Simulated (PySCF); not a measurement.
**One shape, several levels: doublet SeO−**

Wanted: a comparison of 6 runs (U-r2SCAN/def2-TZVPPD, UB3LYP/def2-TZVPPD, UM06-2X/def2-TZVPPD, UM06-L/def2-TZVPPD, UTPSS/def2-TZVPPD, UCCSD(T)/def2-TZVPPD) of doublet SeO−. Input form: a Python script.

Program for the calculation: PySCF 2.14.0.

1 further run of the same task is left out (set aside as unsound or not needed). Runs told in other sessions of the task aren't counted.

## 1. The system as given

The species is SeO− (2 atoms), meant as a doublet with charge -1. As SMILES of the parent species, `O=[Se]`. The shape comes from GFN2-xTB, which is rough for such elements, and wasn't checked as a minimum. That shape belongs to the parent species and isn't relaxed for this state.

Bond lengths: O1–Se2 1.604 Å.

## 2. A single-point energy at U-r2SCAN/def2-TZVPPD (run 1)

job.py reads:

```python
from pyscf import gto, dft

mol = gto.M(
    atom='O 0.000000 0.000000 0.000000; Se 0.000000 0.000000 1.604210',
    basis='def2-tzvppd',
    spin=1,
    charge=-1,
    max_memory=1860,
    verbose=3,
)

myscf = dft.UKS(mol, xc='r2scan')
myscf.conv_tol = 1e-10
myscf.grids.level = 5
myscf.kernel()
if not myscf.converged:
    myscf = myscf.newton().run(myscf.mo_coeff, myscf.mo_occ)

energy = myscf.e_tot
print('E(%s) = %.9f' % ('R2SCAN', energy))
```

Run with:

```sh
$ OMP_NUM_THREADS=1 python job.py
```

Output:

```text
WARN: HOMO -0.218909479066444 >= LUMO -0.218909479066453

converged SCF energy = -2476.75189866954  <S^2> = 0.7578872  2S+1 = 2.0078717
E(R2SCAN) = -2476.751898670
```

It took 33 s on 1 thread of Arm Neoverse V2, shared host; peak memory 0.52 GiB.

## 3. A single-point energy at UB3LYP/def2-TZVPPD (run 2)

input.py reads:

```python
from pyscf import gto, dft

mol = gto.M(
    atom='''
O    0.000000   0.000000   0.000000
Se   0.000000   0.000000   1.604210
''',
    spin=1,
    basis='def2-tzvppd',
    verbose=3,
    max_memory=1860,
    charge=-1,
)

calc0 = dft.UKS(mol)
calc0.xc = 'b3lyp'
calc0.grids.level = 5
calc0.conv_tol = 1e-10
calc0.kernel()
if not calc0.converged:
    calc0 = calc0.newton().run(calc0.mo_coeff, calc0.mo_occ)

etot = calc0.e_tot
print('E(%s) = %.9f' % ('B3LYP', etot))
```

Run with:

```sh
$ OMP_NUM_THREADS=1 python input.py
```

Output:

```text
WARN: HOMO -0.217159134519466 >= LUMO -0.217159134519458

converged SCF energy = -2476.83763087015  <S^2> = 0.75569484  2S+1 = 2.0056868
E(B3LYP) = -2476.837630870
```

Wall time 15 s (1 thread of Arm Neoverse V2, shared host); peak memory 0.47 GiB.

## 4. A single-point energy at UM06-2X/def2-TZVPPD (run 3)

input.py reads:

```python
from pyscf import gto, dft

molecule = gto.M(
    atom='''
O      0.000000     0.000000     0.000000
Se     0.000000     0.000000     1.604210
''',
    charge=-1,
    verbose=3,
    max_memory=1860,
    basis='def2-tzvppd',
    spin=1,
)

ks = dft.UKS(molecule)
ks.xc = 'm06-2x'
ks.conv_tol = 1e-10
ks.grids.level = 5
ks.kernel()
if not ks.converged:
    ks = ks.newton().run(ks.mo_coeff, ks.mo_occ)

energy = ks.e_tot
print('E(%s) = %.9f' % ('M06-2X', energy))
```

Run with:

```sh
$ OMP_NUM_THREADS=1 python input.py
```

Output:

```text
WARN: HOMO -0.218487288398162 >= LUMO -0.218487288398154

converged SCF energy = -2476.78985756061  <S^2> = 0.75822922  2S+1 = 2.0082124
E(M06-2X) = -2476.789857561
```

It took 32 s on 1 thread of Arm Neoverse V2, shared host; peak memory 0.52 GiB.

Runs 4 to 5 aren't shown in full; the table further down has their settings and results.

## 5. A single-point energy at UCCSD(T)/def2-TZVPPD (run 6)

run.py reads:

```python
from pyscf import gto, cc

mol = gto.M(
    atom='''
O      0.000000     0.000000     0.000000
Se     0.000000     0.000000     3.031518
''',
    verbose=3,
    spin=1,
    basis='def2-tzvppd',
    unit='bohr',
    max_memory=1860,
    charge=-1,
)

calc0 = mol.UHF()
calc0.conv_tol = 1e-10
calc0.kernel()
if not calc0.converged:
    calc0 = calc0.newton().run(calc0.mo_coeff, calc0.mo_occ)

mycc = cc.CCSD(calc0, frozen=10)
mycc.kernel()
e_t = mycc.ccsd_t()
energy = mycc.e_tot + e_t
print('E(%s) = %.9f' % ('CCSD(T)', energy))
```

Run with:

```sh
$ OMP_NUM_THREADS=1 python run.py
```

Output:

```text
converged SCF energy = -2474.71070893962  <S^2> = 0.78686414  2S+1 = 2.0365305
E(UCCSD) = -2475.213747286734  E_corr = -0.5030383471145258
UCCSD(T) correction = -0.020976891168291
E(CCSD(T)) = -2475.234724178
```

Run time: 4 min. Hardware: 1 thread of Arm Neoverse V2, shared host; peak memory 2.5 GiB.

## 6. The series

| run | level | integration grid | frozen core orbitals | energy (Eh) | HOMO energy (eV) | LUMO energy (eV) | ⟨S²⟩ | wall time |
| --- | --- | --- | --- | --- | --- | --- | --- | --- |
| 1 | U-r2SCAN/def2-TZVPPD | 5 | – | -2476.751899 | 1.83 | 2.43 | 0.758 | 33 s |
| 2 | UB3LYP/def2-TZVPPD | 5 | – | -2476.837631 | 1.06 | 2.82 | 0.756 | 15 s |
| 3 | UM06-2X/def2-TZVPPD | 5 | – | -2476.789858 | -0.12 | 3.61 | 0.758 | 32 s |
| 4 | UM06-L/def2-TZVPPD | 5 | – | -2476.705950 | 2.06 | 2.56 | 0.757 | 31 s |
| 5 | UTPSS/def2-TZVPPD | 5 | – | -2476.739953 | 1.89 | 2.25 | 0.754 | 31 s |
| 6 | UCCSD(T)/def2-TZVPPD | – | 10 | -2475.234724 | -1.54 | 5.04 | 0.787 | 4 min |

## 7. Summary of results

| quantity | value |
| --- | --- |
| run 6: total energy | -2475.23472 Eh |
| run 6: HOMO energy (Hartree–Fock orbitals) (highest over α and β) | -1.54 eV |
| run 6: LUMO energy (Hartree–Fock orbitals) (lowest over α and β) | 5.04 eV |
| run 6: correlation energy (10 core orbitals frozen) | -524.0 mEh |
| run 6: (T) correction | -20.98 mEh |
| run 6: ⟨S²⟩ of the reference determinant | 0.787 |
| run 6: T1 diagnostic | 0.019 |

In words: Totals of different functionals can't be ranked against each other. In runs 1, 2, 4, 5 the HOMO lies above zero, from self-interaction, a short basis or an electron that isn't bound. All runs together took 6.4 min, the longest 4 min.
